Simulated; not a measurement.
# FeBiO3: the cost of one run

Computed with an electronic-structure code (DFT PBE, scalar-relativistic, plane waves, PAW, unless a step's input says otherwise).

**1. Starting point**

It takes space group R3c (No. 161, trigonal). Conventional cell: a = 5.620 Å, b = 5.620 Å, c = 14.027 Å, α = 90.00°, β = 90.00°, γ = 120.00°. Fe (site symmetry 3) is surrounded by 6 O at 1.95 to 2.17 Å. Bi (site symmetry 3) has 6 O at 2.30 to 2.50 Å as nearest neighbours. Around O (site symmetry 1) lie 2 Fe at 1.95 to 2.17 Å and 2 Bi at 2.30 to 2.50 Å.

As a file:

```
Fe Bi O
1.0
     2.81012    1.62242    4.67568
    -2.81012    1.62242    4.67568
     0.00000   -3.24485    4.67568
Fe Bi O
2 2 6
Direct
  0.22412 0.22412 0.22412
  0.72412 0.72412 0.72412
  0.00137 0.00137 0.00137
  0.50137 0.50137 0.50137
  0.38858 0.53307 0.93696
  0.93696 0.38858 0.53307
  0.53307 0.93696 0.38858
  0.43696 0.03307 0.88858
  0.03307 0.88858 0.43696
  0.88858 0.43696 0.03307
```

This cell comes from an earlier session at PBE: 12.790 Å³/atom at 0.02 GPa, on a 6×6×6 mesh. The large moments point both ways and cancel.

**2. Field gradients and densities at the nuclei**

The input, input.yaml:

```yaml
crystal:
  lattice:
    - [2.8101193791, 1.62242318, 4.6756786551]
    - [-2.8101193791, 1.62242318, 4.6756786551]
    - [0.0, -3.24484636, 4.6756786551]
  atoms:
    - { symbol: Fe, position: [0.2241156075, 0.2241156075, 0.2241156075], spin: 3.83 }
    - { symbol: Fe, position: [0.7241154376, 0.7241154376, 0.7241154376], spin: -3.83 }
    - { symbol: Bi, position: [0.00137156, 0.00137156, 0.00137156] }
    - { symbol: Bi, position: [0.5013719659, 0.5013719659, 0.5013719659] }
    - { symbol: O, position: [0.3885779476, 0.5330718728, 0.936963056] }
    - { symbol: O, position: [0.936963056, 0.3885779476, 0.5330718728] }
    - { symbol: O, position: [0.5330718728, 0.936963056, 0.3885779476] }
    - { symbol: O, position: [0.436962867, 0.0330718117, 0.8885778739] }
    - { symbol: O, position: [0.0330718117, 0.8885778739, 0.436962867] }
    - { symbol: O, position: [0.8885778739, 0.436962867, 0.0330718117] }
basis:
  ecutwfc: 420
  ecutrho_ratio: 4
kpoints:
  mp_grid: { grid: [6, 6, 6] }
hamiltonian:
  xc: pbe
scf:
  occupations: { method: gaussian, width: 0.05 }
  lower_state_search: "off"
output:
  forces: true
  stress: true
  eigenvalues: true
  populations: true
  efg:
    contact_densities: true
    quadrupole_moments_barn: { Bi: -0.516, Fe: 0.16, O: -0.02558 }
magnetization:
  spin_polarized: true
checkpoint:
  read: start.run
  write: ck
  compress: false
  write_wavefunctions: false
  write_every: 100000
```

The run starts from a saved state of the same cell, the folder start.run.

On the command line:

```sh
dft run input.yaml --threads 2 --pin off --max-ram 5120MiB --backend cpu --events-out ev --progress --plain --runs-dir out
```

What time and memory should one allow on 2 threads of Arm Neoverse V2, shared host?

About 43 s, with a peak of 0.77 GiB.
